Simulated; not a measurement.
# Ta3Si2: one candidate structure, part 2 of 3

Aim: relax Ta3Si2 from this start, A-type sesquioxide type (P-3m1, No. 164), and see where it ends.

DFT PBE, scalar-relativistic, plane waves, PAW. The steps go on from the part before.

## 3. A loose first relaxation

input.yaml reads:

```yaml
crystal:
  lattice:
    - [3.8691387085, 0.0, 0.0]
    - [-1.9345693543, 3.3507724124, 0.0]
    - [0.0, 0.0, 6.019751341]
  atoms:
    - { symbol: Ta, position: [0.0, 0.0, 0.0] }
    - { symbol: Ta, position: [0.3333333333, 0.6666666667, 0.645] }
    - { symbol: Ta, position: [0.6666666667, 0.3333333333, 0.355] }
    - { symbol: Si, position: [0.3333333333, 0.6666666667, 0.245] }
    - { symbol: Si, position: [0.6666666667, 0.3333333333, 0.755] }
basis:
  ecutwfc: 420
kpoints:
  mp_grid: { grid: [6, 6, 4] }
hamiltonian:
  xc: pbe
scf:
  occupations: { method: gaussian, width: 0.1 }
  lower_state_search: "off"
output:
  forces: true
  stress: true
  eigenvalues: true
relax:
  adjacent_minimum: "off"
  f_tol: 0.04
  max_steps: 70
  cell: { stress_tol: 0.4 }
```

Started as:

```sh
> dft run input.yaml --threads 1 --pin off --max-ram 2560MiB --backend cpu --events-out ev --progress --plain --runs-dir out
```

Log:

```text
Warning: RAYON_NUM_THREADS=1 ignored (pool sized by the plan → 1); use --threads N
Engine: dft, aarch64-unknown-linux-gnu
Pseudopotentials: kind: paw
Pseudopotential: Ta, paw, valence charge 13, recommended cutoff 420 eV (normal), Ta.paw
Pseudopotential: Si, paw, valence charge 4, recommended cutoff 420 eV (normal), Si.paw
Functional definition: PBE
  parameter kappa = 0.804
  parameter beta = 0.06672455060314922
  exchange = pbe_x(kappa = kappa, mu = beta*pi^2/3)
  correlation = pbe_c(beta = beta)
Crystal: 5 atoms, lattice volume = 78.044 Å³
Basis set: ecut = 420 eV, 1533 PW (Γ), exchange–correlation on 54×54×90 points (8 copies of the dense FFT grid, shifted against one another)
Bands: 29, of which v1, the nominal top of the filled ones, is band 24 counted from 1 (23 counted from 0)
Symmetry: 12 space group operations
Space group: P-3m1 (ITA 164), of the structure as read, at distance tolerance 4.3e-5 Å
k-points: 24 of 144
Non-local potential: Ta, projectors of the file, l = 0: 3, l = 1: 2, l = 2: 2, l = 3: 1
Non-local potential: Si, projectors of the file, l = 0: 2, l = 1: 2, l = 2: 2
PAW form: soft (Blöchl's): semilocal exchange-correlation on the pseudo side does not see the compensation charge
PAW one-centre angular grid: Ta, 590 points (default); XC on 64 Gauss nodes
PAW one-centre angular grid: Si, 110 points (default); XC on 64 Gauss nodes
Initial density: superposition of atomic densities (neutral atoms: chi_scale 0, normalization atom), corrected by the library's trained network
Initial wavefunctions: pseudopotential atomic-orbital guess
Functional: x = pbe(κ = 0.804, μ = 0.2195149727645171), c = pbe(β = 0.06672455060314922)
SCF iter   1: F=—  HF=-31066.367804 eV  |F-HF|=—  |Δ(HF+E_count)|=         —  Δρ=7.56e-3  dr2=9.61e-2  ethr=1.77e-3  ⟨swp⟩=5.6  Hψ=3105  notcnv=0
preconditioner: auto → Kerker (q_TF=auto, 2.507 Å⁻¹)  [metal: Δε(μ)=0.056 eV  Ē_g=5.530 eV  σ=0.100 eV  W_gap=0.31  n_scr=22 (ndim 8)  ℏωp=20.2 eV  f_vac=0.000  D(μ)=1.97/eV (n_scr^D=10)]
SCF iter   2: F=—  HF=-31066.358007 eV  |F-HF|=—  |Δ(HF+E_count)|=   9.80e-3  Δρ=4.35e-3  dr2=3.13e-2  ethr=2.05e-4  ⟨swp⟩=1.0  Hψ=892  notcnv=0
SCF iter   3: F=—  HF=-31066.353545 eV  |F-HF|=—  |Δ(HF+E_count)|=   4.46e-3  Δρ=4.46e-4  dr2=1.15e-4  ethr=6.66e-5  ⟨swp⟩=2.0  Hψ=822  notcnv=0
SCF iter   4: F=—  HF=-31066.353556 eV  |F-HF|=—  |Δ(HF+E_count)|=   1.17e-5  Δρ=9.70e-5  dr2=1.18e-5  ethr=2.44e-7  ⟨swp⟩=2.2  Hψ=1180  notcnv=0
SCF iter   5: F=—  HF=-31066.353571 eV  |F-HF|=—  |Δ(HF+E_count)|=   1.44e-5  Δρ=2.47e-5  dr2=5.59e-7  ethr=2.52e-8  ⟨swp⟩=2.0  Hψ=856  notcnv=0  defer=2
SCF iter   6: F=-31066.353571 eV  HF=-31066.353571 eV  |F-HF|=4.37e-9  |Δ(HF+E_count)|=   1.08e-8  Δρ=6.14e-6  dr2=3.77e-8  ethr=2.13e-10  ⟨swp⟩=8.5  Hψ=3084  notcnv=0
SCF 1 converged in 6 iterations: F = -31066.353571 eV  dr2 = 3.77e-8
relax step   1: F+E_penalty+E_count = -31066.35357070 eV  Δ(F+E_penalty+E_count) = +0.000e0 eV  max|allowed force component| = 4.086e0 eV/Å  Δτ_max = 0.0000 Å  P = +38.489 GPa  Ω = 78.044 Å³  (6 SCF iters, dr2 threshold 1.00e-7 eV, accepted)
Crystal: 5 atoms, lattice volume = 89.211 Å³
Basis set: ecut = 420 eV, 1749 PW (Γ), exchange–correlation on 54×54×90 points (8 copies of the dense FFT grid, shifted against one another)
Initial density: handed on by an earlier stage of this run
Initial wavefunctions: those handed on with the density
SCF iter   1: F=—  HF=-31068.448572 eV  |F-HF|=—  |Δ(HF+E_count)|=         —  Δρ=2.55e-2  dr2=2.76e0  ethr=3.10e-3  ⟨swp⟩=8.3  Hψ=3314  notcnv=0
preconditioner: auto → Kerker (q_TF=auto, 2.452 Å⁻¹)  [metal: Δε(μ)=0.033 eV  Ē_g=4.970 eV  σ=0.100 eV  W_gap=0.18  n_scr=22 (ndim 8)  ℏωp=18.9 eV  f_vac=0.000  D(μ)=4.99/eV (n_scr^D=42)]
SCF iter   2: F=—  HF=-31068.254371 eV  |F-HF|=—  |Δ(HF+E_count)|=   1.94e-1  Δρ=1.28e-2  dr2=7.01e-1  ethr=3.10e-3  ⟨swp⟩=1.0  Hψ=888  notcnv=0
SCF iter   3: F=—  HF=-31068.178472 eV  |F-HF|=—  |Δ(HF+E_count)|=   7.59e-2  Δρ=2.20e-3  dr2=1.35e-2  ethr=1.49e-3  ⟨swp⟩=2.2  Hψ=855  notcnv=0
SCF iter   4: F=—  HF=-31068.176465 eV  |F-HF|=—  |Δ(HF+E_count)|=   2.01e-3  Δρ=5.54e-4  dr2=6.33e-4  ethr=2.87e-5  ⟨swp⟩=2.0  Hψ=902  notcnv=0  defer=6
SCF iter   5: F=—  HF=-31068.176463 eV  |F-HF|=—  |Δ(HF+E_count)|=   2.73e-6  Δρ=1.81e-4  dr2=1.31e-4  ethr=1.35e-6  ⟨swp⟩=2.0  Hψ=819  notcnv=0  defer=6
SCF iter   6: F=—  HF=-31068.176483 eV  |F-HF|=—  |Δ(HF+E_count)|=   2.04e-5  Δρ=4.37e-5  dr2=5.03e-6  ethr=2.78e-7  ⟨swp⟩=1.9  Hψ=764  notcnv=0  defer=8
SCF iter   7: F=-31068.176482 eV  HF=-31068.176482 eV  |F-HF|=1.03e-7  |Δ(HF+E_count)|=   8.21e-7  Δρ=1.02e-5  dr2=1.73e-7  ethr=1.06e-9  ⟨swp⟩=8.1  Hψ=3203  notcnv=0
SCF 2 converged in 7 iterations: F = -31068.176482 eV  dr2 = 1.73e-7
relax step   2: F+E_penalty+E_count = -31068.17648195 eV  Δ(F+E_penalty+E_count) = -1.823e0 eV  max|allowed force component| = 1.179e0 eV/Å  Δτ_max = 0.1052 Å  P = +2.564 GPa  Ω = 89.211 Å³  energy of the carried Pulay correction = -4.012e-3 eV  (7 SCF iters, dr2 threshold 5.00e-7 eV, accepted)
Crystal: 5 atoms, lattice volume = 89.278 Å³
Basis set: ecut = 420 eV, 1773 PW (Γ), exchange–correlation on 54×54×90 points (8 copies of the dense FFT grid, shifted against one another)
iter 1 solved again at ethr=2.45e-4 eV; its pass at ethr=3.10e-3 eV (dr2=1.15e-1 eV) is discarded
SCF iter   1: F=—  HF=-31068.373119 eV  |F-HF|=—  |Δ(HF+E_count)|=         —  Δρ=1.00e-2  dr2=1.08e-1  ethr=2.45e-4  ⟨swp⟩=1.0  Hψ=3419  notcnv=0
preconditioner: auto → Kerker (q_TF=auto, 2.452 Å⁻¹)  [metal: Δε(μ)=0.086 eV  Ē_g=5.011 eV  σ=0.100 eV  W_gap=0.43  n_scr=22 (ndim 8)  ℏωp=18.8 eV  f_vac=0.000  D(μ)=4.08/eV (n_scr^D=34)]
SCF iter   2: F=—  HF=-31068.362576 eV  |F-HF|=—  |Δ(HF+E_count)|=   1.05e-2  Δρ=5.54e-3  dr2=2.83e-2  ethr=2.31e-4  ⟨swp⟩=1.0  Hψ=697  notcnv=0
SCF iter   3: F=—  HF=-31068.358513 eV  |F-HF|=—  |Δ(HF+E_count)|=   4.06e-3  Δρ=6.58e-4  dr2=5.75e-4  ethr=6.02e-5  ⟨swp⟩=2.2  Hψ=875  notcnv=0
SCF iter   4: F=—  HF=-31068.358444 eV  |F-HF|=—  |Δ(HF+E_count)|=   6.94e-5  Δρ=1.62e-4  dr2=6.10e-5  ethr=1.22e-6  ⟨swp⟩=2.0  Hψ=956  notcnv=0
SCF iter   5: F=—  HF=-31068.358464 eV  |F-HF|=—  |Δ(HF+E_count)|=   2.04e-5  Δρ=4.02e-5  dr2=2.36e-6  ethr=1.30e-7  ⟨swp⟩=2.2  Hψ=886  notcnv=0
SCF iter   6: F=-31068.358464 eV  HF=-31068.358464 eV  |F-HF|=2.18e-8  |Δ(HF+E_count)|=   8.33e-8  Δρ=8.44e-6  dr2=1.01e-7  ethr=1.06e-9  ⟨swp⟩=6.7  Hψ=2902  notcnv=0
SCF 3 converged in 6 iterations: F = -31068.358464 eV  dr2 = 1.01e-7
relax step   3: F+E_penalty+E_count = -31068.35846426 eV  Δ(F+E_penalty+E_count) = -1.820e-1 eV  max|allowed force component| = 2.706e-1 eV/Å  Δτ_max = 0.0997 Å  P = +0.441 GPa  Ω = 89.278 Å³  energy of the carried Pulay correction = -4.034e-3 eV  (6 SCF iters, dr2 threshold 5.00e-7 eV, accepted)
Crystal: 5 atoms, lattice volume = 89.515 Å³
Basis set: ecut = 420 eV, 1785 PW (Γ), exchange–correlation on 54×54×90 points (8 copies of the dense FFT grid, shifted against one another)
iter 1 solved again at ethr=3.00e-5 eV; its pass at ethr=3.10e-3 eV (dr2=1.41e-2 eV) is discarded
SCF iter   1: F=—  HF=-31068.373318 eV  |F-HF|=—  |Δ(HF+E_count)|=         —  Δρ=3.87e-3  dr2=1.40e-2  ethr=3.00e-5  ⟨swp⟩=1.4  Hψ=3559  notcnv=0
preconditioner: auto → Kerker (q_TF=auto, 2.451 Å⁻¹)  [metal: Δε(μ)=0.075 eV  Ē_g=5.049 eV  σ=0.100 eV  W_gap=0.37  n_scr=22 (ndim 8)  ℏωp=18.8 eV  f_vac=0.000  D(μ)=3.33/eV (n_scr^D=22)]
SCF iter   2: F=—  HF=-31068.371906 eV  |F-HF|=—  |Δ(HF+E_count)|=   1.41e-3  Δρ=2.16e-3  dr2=3.88e-3  ethr=2.98e-5  ⟨swp⟩=1.0  Hψ=697  notcnv=0
SCF iter   3: F=—  HF=-31068.371290 eV  |F-HF|=—  |Δ(HF+E_count)|=   6.16e-4  Δρ=2.75e-4  dr2=1.33e-4  ethr=8.25e-6  ⟨swp⟩=2.0  Hψ=884  notcnv=0
SCF iter   4: F=—  HF=-31068.371274 eV  |F-HF|=—  |Δ(HF+E_count)|=   1.60e-5  Δρ=8.24e-5  dr2=1.67e-5  ethr=2.83e-7  ⟨swp⟩=2.0  Hψ=946  notcnv=0
iter 5 did not close the SCF: its close was put off for the readings that it lacked (scf_convergence_deferred on its scf_iter line)
SCF iter   5: F=-31068.371272 eV  HF=-31068.371272 eV  |F-HF|=2.76e-8  |Δ(HF+E_count)|=   2.14e-6  Δρ=1.90e-5  dr2=4.34e-7  ethr=3.54e-8  ⟨swp⟩=2.0  Hψ=885  notcnv=0
SCF iter   6: F=-31068.371272 eV  HF=-31068.371272 eV  |F-HF|=6.09e-9  |Δ(HF+E_count)|=   1.87e-8  Δρ=4.51e-6  dr2=2.76e-8  ethr=9.23e-10  ⟨swp⟩=2.8  Hψ=2413  notcnv=0
SCF 4 converged in 6 iterations: F = -31068.371272 eV  dr2 = 2.76e-8
relax step   4: F+E_penalty+E_count = -31068.37127222 eV  Δ(F+E_penalty+E_count) = -1.281e-2 eV  max|allowed force component| = 2.436e-1 eV/Å  Δτ_max = 0.0242 Å  P = -0.392 GPa  Ω = 89.515 Å³  energy of the carried Pulay correction = -4.114e-3 eV  (6 SCF iters, dr2 threshold 5.00e-7 eV, accepted)
Crystal: 5 atoms, lattice volume = 89.201 Å³
iter 1 solved again at ethr=1.35e-4 eV; its pass at ethr=3.10e-3 eV (dr2=6.36e-2 eV) is discarded
SCF iter   1: F=—  HF=-31068.381125 eV  |F-HF|=—  |Δ(HF+E_count)|=         —  Δρ=3.87e-3  dr2=6.31e-2  ethr=1.35e-4  ⟨swp⟩=1.0  Hψ=3182  notcnv=0
preconditioner: auto → Kerker (q_TF=auto, 2.452 Å⁻¹)  [metal: Δε(μ)=0.094 eV  Ē_g=5.086 eV  σ=0.100 eV  W_gap=0.49  n_scr=22 (ndim 8)  ℏωp=18.9 eV  f_vac=0.000  D(μ)=2.95/eV (n_scr^D=22)]
SCF iter   2: F=—  HF=-31068.375764 eV  |F-HF|=—  |Δ(HF+E_count)|=   5.36e-3  Δρ=1.42e-3  dr2=3.00e-3  ethr=1.34e-4  ⟨swp⟩=1.7  Hψ=736  notcnv=0
SCF iter   3: F=—  HF=-31068.375186 eV  |F-HF|=—  |Δ(HF+E_count)|=   5.78e-4  Δρ=7.34e-4  dr2=1.38e-3  ethr=6.38e-6  ⟨swp⟩=2.4  Hψ=927  notcnv=0
SCF iter   4: F=—  HF=-31068.374942 eV  |F-HF|=—  |Δ(HF+E_count)|=   2.43e-4  Δρ=1.17e-4  dr2=1.53e-5  ethr=2.93e-6  ⟨swp⟩=2.0  Hψ=913  notcnv=0
SCF iter   5: F=—  HF=-31068.374951 eV  |F-HF|=—  |Δ(HF+E_count)|=   8.11e-6  Δρ=3.19e-5  dr2=3.95e-6  ethr=3.25e-8  ⟨swp⟩=2.0  Hψ=983  notcnv=0
SCF iter   6: F=-31068.374950 eV  HF=-31068.374950 eV  |F-HF|=4.06e-8  |Δ(HF+E_count)|=   3.44e-7  Δρ=6.68e-6  dr2=7.41e-8  ethr=1.06e-9  ⟨swp⟩=4.2  Hψ=3003  notcnv=0
SCF 5 converged in 6 iterations: F = -31068.374950 eV  dr2 = 7.41e-8
relax step   5: F+E_penalty+E_count = -31068.37495018 eV  Δ(F+E_penalty+E_count) = -3.678e-3 eV  max|allowed force component| = 1.096e-1 eV/Å  Δτ_max = 0.0176 Å  P = -0.158 GPa  Ω = 89.201 Å³  energy of the carried Pulay correction = -4.008e-3 eV  (6 SCF iters, dr2 threshold 5.00e-7 eV, accepted)
Crystal: 5 atoms, lattice volume = 89.243 Å³
iter 1 solved again at ethr=1.79e-5 eV; its pass at ethr=3.10e-3 eV (dr2=8.41e-3 eV) is discarded
SCF iter   1: F=—  HF=-31068.376854 eV  |F-HF|=—  |Δ(HF+E_count)|=         —  Δρ=1.39e-3  dr2=8.44e-3  ethr=1.79e-5  ⟨swp⟩=1.0  Hψ=2819  notcnv=0
preconditioner: auto → Kerker (q_TF=auto, 2.452 Å⁻¹)  [metal: Δε(μ)=0.031 eV  Ē_g=5.080 eV  σ=0.100 eV  W_gap=0.17  n_scr=22 (ndim 8)  ℏωp=18.9 eV  f_vac=0.000  D(μ)=3.31/eV (n_scr^D=22)]
SCF iter   2: F=—  HF=-31068.376130 eV  |F-HF|=—  |Δ(HF+E_count)|=   7.25e-4  Δρ=4.66e-4  dr2=3.41e-4  ethr=1.79e-5  ⟨swp⟩=1.7  Hψ=736  notcnv=0
SCF iter   3: F=—  HF=-31068.376079 eV  |F-HF|=—  |Δ(HF+E_count)|=   5.11e-5  Δρ=2.46e-4  dr2=1.46e-4  ethr=7.25e-7  ⟨swp⟩=2.3  Hψ=941  notcnv=0
SCF iter   4: F=—  HF=-31068.376050 eV  |F-HF|=—  |Δ(HF+E_count)|=   2.81e-5  Δρ=3.25e-5  dr2=1.05e-6  ethr=3.11e-7  ⟨swp⟩=2.0  Hψ=914  notcnv=0
SCF iter   5: F=-31068.376050 eV  HF=-31068.376050 eV  |F-HF|=8.03e-8  |Δ(HF+E_count)|=   1.51e-7  Δρ=7.30e-6  dr2=1.10e-7  ethr=1.06e-9  ⟨swp⟩=6.8  Hψ=3010  notcnv=0
SCF 6 converged in 5 iterations: F = -31068.376050 eV  dr2 = 1.10e-7
relax step   6: F+E_penalty+E_count = -31068.37605025 eV  Δ(F+E_penalty+E_count) = -1.100e-3 eV  max|allowed force component| = 9.402e-3 eV/Å  Δτ_max = 0.0057 Å  P = -0.109 GPa  Ω = 89.243 Å³  energy of the carried Pulay correction = -4.022e-3 eV  (5 SCF iters, dr2 threshold 5.00e-7 eV, accepted)
Initial wavefunctions: pseudopotential atomic-orbital guess (no wavefunctions were taken with the density)
iter 1 solved again at ethr=5.75e-8 eV; its pass at ethr=3.10e-3 eV (dr2=2.70e-5 eV) is discarded
SCF iter   1: F=—  HF=-31068.381796 eV  |F-HF|=—  |Δ(HF+E_count)|=         —  Δρ=5.64e-4  dr2=1.34e-5  ethr=5.75e-8  ⟨swp⟩=3.8  Hψ=5068  notcnv=0
preconditioner: auto → Kerker (q_TF=auto, 2.452 Å⁻¹)  [metal: Δε(μ)=0.041 eV  Ē_g=5.080 eV  σ=0.100 eV  W_gap=0.23  n_scr=22 (ndim 8)  ℏωp=18.9 eV  f_vac=0.000  D(μ)=3.23/eV (n_scr^D=22)]
SCF iter   2: F=—  HF=-31068.382247 eV  |F-HF|=—  |Δ(HF+E_count)|=   4.51e-4  Δρ=2.88e-4  dr2=3.61e-6  ethr=2.86e-8  ⟨swp⟩=1.0  Hψ=696  notcnv=0
SCF iter   3: F=—  HF=-31068.382401 eV  |F-HF|=—  |Δ(HF+E_count)|=   1.54e-4  Δρ=6.15e-6  dr2=7.87e-8  ethr=7.67e-9  ⟨swp⟩=2.0  Hψ=1264  notcnv=0
SCF iter   4: F=—  HF=-31068.382401 eV  |F-HF|=—  |Δ(HF+E_count)|=   5.14e-9  Δρ=3.05e-6  dr2=3.56e-9  ethr=1.68e-10  ⟨swp⟩=2.0  Hψ=769  notcnv=0
SCF iter   5: F=-31068.382401 eV  HF=-31068.382401 eV  |F-HF|=8.62e-10  |Δ(HF+E_count)|=   6.27e-9  Δρ=5.77e-7  dr2=1.05e-9  ethr=6.81e-12  ⟨swp⟩=4.9  Hψ=2417  notcnv=0
SCF 7 converged in 5 iterations: F = -31068.382401 eV  dr2 = 1.05e-9
relax step   7: F+E_penalty+E_count = -31068.38240125 eV  Δ(F+E_penalty+E_count) = -6.351e-3 eV  max|allowed force component| = 8.577e-3 eV/Å  Δτ_max = 0.0000 Å  P = -0.044 GPa  Ω = 89.243 Å³  stress off target by 5.08e-2 GPa  SCF on the basis re-selected at this cell (its energy is not comparable with the rows above)  (5 SCF iters)
basis re-selected at this cell: Δ(F+E_penalty+E_count) = -6.351e-3 eV, ΔP = +0.064 GPa vs the last step (what re-selecting the basis moved, of the pressure what is left beyond the Pulay correction that the steps carried, after the strain that the cell walked since its last selection, with what the two solves' SCF thresholds leave and, on support functions, any second-order correction that the steps lacked; it is no measure of the basis error at this ecutwfc). This SCF's stress stands 5.08e-2 GPa from its target on what of the cell is left free (relax.cell.stress_tol is 4.00e-1 GPa) and its largest allowed force component is 8.58e-3 eV/Å (relax.f_tol is 4.00e-2 eV/Å): within both
SCF converged after 5 iterations
Free energy (F): -31068.382401 eV
Harris-Foulkes:  -31068.382401 eV  (|F-HF|=8.62e-10)
Internal energy: -31068.366275 eV  (E = F + TS)
E sigma→0 (E₀):  -31068.374338 eV
Entropy (-TS):   -0.016126 eV (-3.225 meV/atom)
Fermi energy:    14.804976 eV
--- Per-component energies (eV) ---
  E_band       = -422.825916
  E_kinetic    = 1180.555406
  E_local      = -2259.183522  (includes V_loc(G=0)·N_el)
  E_nonlocal   = 96.223269
  E_hartree    = 805.335374
  E_xc         = -766.790911
  E_vxc        = -706.980281  (∫ρ·V_xc dr)
  E_paw        = -26215.596181  (= ΣΔE_a)
  E_vpaw       = -344.112378  (= ΣTr[D̂ρ^β])
  E_aug_tail   = 0.000454  (compensation charges beyond the density's cutoff)
  E_ewald      = -3908.910163
  E_smearing   = -0.016126  (= −TS)
  E_closure    = 0.000000  (closes the sum)
  Σ components = -31068.382401   (vs F -31068.382401, Δ=0.00e0)
--- Forces (eV/Å), atoms counted from 1 ---
  atom   1  Ta    -0.00000000     0.00000000     0.00000000
  atom   2  Ta    -0.00000000     0.00000000    -0.00857694
  atom   3  Ta     0.00000000    -0.00000000     0.00857694
  atom   4  Si    -0.00000000     0.00000000     0.00738258
  atom   5  Si    -0.00000000    -0.00000000    -0.00738258
  max |Σ_I F_I| component: 1.85e-17 eV/Å
--- Stress (GPa, compression-positive) ---
       -0.050839       0.000000      -0.000000
        0.000000      -0.050839       0.000000
       -0.000000       0.000000      -0.031763
  P = ⅓ Tr σ = -0.0445 GPa (-0.445 kbar)
--- Band table (eV; the first three rows and the last of 24) ---
  k-point 0: bands = ["-53.6769", "-53.0526", "-52.9873", "-20.1786", "-20.1786", "-20.1534", "-19.7186", "-19.7186", "-19.6886", "-19.4508", "-19.4508", "-19.3759", "3.8189", "6.6499", "8.9435", "11.1948", "11.1948", "11.8139", "11.8139", "12.3996", "12.3996", "12.7013", "15.0612", "15.6634", "15.6634", "16.4965", "16.4965", "16.7327", "16.7926"]
  k-point 1: bands = ["-53.6769", "-53.0527", "-52.9873", "-20.1791", "-20.1791", "-20.1565", "-19.7169", "-19.7169", "-19.6769", "-19.4520", "-19.4520", "-19.3848", "4.0638", "6.0671", "9.2286", "10.8585", "10.8585", "12.2385", "12.2385", "12.8136", "12.8136", "12.9191", "14.7370", "14.7370", "14.7405", "15.7136", "15.7136", "16.7324", "17.5252"]
  k-point 2: bands = ["-53.6769", "-53.0527", "-52.9872", "-20.1796", "-20.1796", "-20.1595", "-19.7152", "-19.7152", "-19.6646", "-19.4532", "-19.4532", "-19.3944", "4.4933", "5.3746", "9.4505", "10.6728", "10.6728", "12.5510", "12.5510", "13.0596", "13.4365", "13.4365", "14.3990", "14.3990", "14.5762", "14.5762", "14.6165", "16.3052", "18.4741"]
  k-point 23: bands = ["-53.6759", "-53.0192", "-53.0192", "-20.2184", "-20.2184", "-20.1536", "-19.7767", "-19.7708", "-19.7708", "-19.4219", "-19.3648", "-19.3648", "6.6922", "6.6922", "9.6918", "9.7429", "9.7429", "11.8446", "12.3638", "12.3638", "12.9956", "13.5074", "13.5074", "14.4285", "14.9017", "16.2118", "16.2840", "16.2840", "17.4668"]
--- Relaxed structure (6 steps of the walk, 6 accepted, 1 SCFs on fresh bases) ---
  F+E_penalty+E_count = -31068.38240125 eV   max|allowed force component| = 8.577e-3 eV/Å   (the final SCF, on the basis selected at the relaxed cell)
  cell:  # Å, volume = 89.2427 Å³
    - [4.016212379943459, 2.996493930494352e-11, 4.9250164020596023e-17]
    - [-2.00810618999768, 3.4781419480096134, -2.4625082010298018e-17]
    - [7.66252551899719e-17, 5.716915557540686e-28, 6.388641094882987]
  atoms:
    - { symbol: Ta, position: [2.9721658311999344e-34, 6.514081933765491e-35, 1.383225354837572e-18] }
    - { symbol: Ta, position: [0.33333333333333337, 0.6666666666666667, 0.6353776821472331] }
    - { symbol: Ta, position: [0.6666666666666665, 0.33333333333333337, 0.3646223178527668] }
    - { symbol: Si, position: [0.3333333333333333, 0.6666666666666667, 0.20615586767730368] }
    - { symbol: Si, position: [0.6666666666666665, 0.33333333333333337, 0.7938441323226962] }
```

Wall time 24 s (1 thread of Arm Neoverse V2, shared host); peak memory 0.36 GiB.

Relaxation path:

```
step  E - E(step 1) (eV/cell)  largest force component (eV/Å)  pressure (GPa)  volume (Å³)
   1                   0.0000                          4.0858           38.49        78.04
   2                  -1.8229                          1.1791            2.56        89.21
   3                  -2.0049                          0.2706            0.44        89.28
   4                  -2.0177                          0.2436           -0.39        89.51
   5                  -2.0214                          0.1096           -0.16        89.20
   6                  -2.0225                          0.0094           -0.11        89.24
   7                  -2.0288                          0.0086           -0.04        89.24
```

Step 1 is the start. Step 7 repeats the geometry before it on a plane-wave basis chosen anew for that cell, so its energy need not be comparable with the rows above.

|  | before | after | change |
| --- | --- | --- | --- |
| a (Å) | 3.869 | 4.016 | +3.8 % |
| b (Å) | 3.869 | 4.016 | +3.8 % |
| c (Å) | 6.020 | 6.389 | +6.1 % |
| volume (Å³/atom) | 15.61 | 17.85 | +14.3 % |
| shortest distance (Å) | 2.330 | 2.530 | +8.6 % |
| space group (0.01 Å) | P-3m1 | P-3m1 | same |

The run keeps the 12 symmetry operations of the start, so it could not have lowered the symmetry.

(Continued in part 3 of 3.)
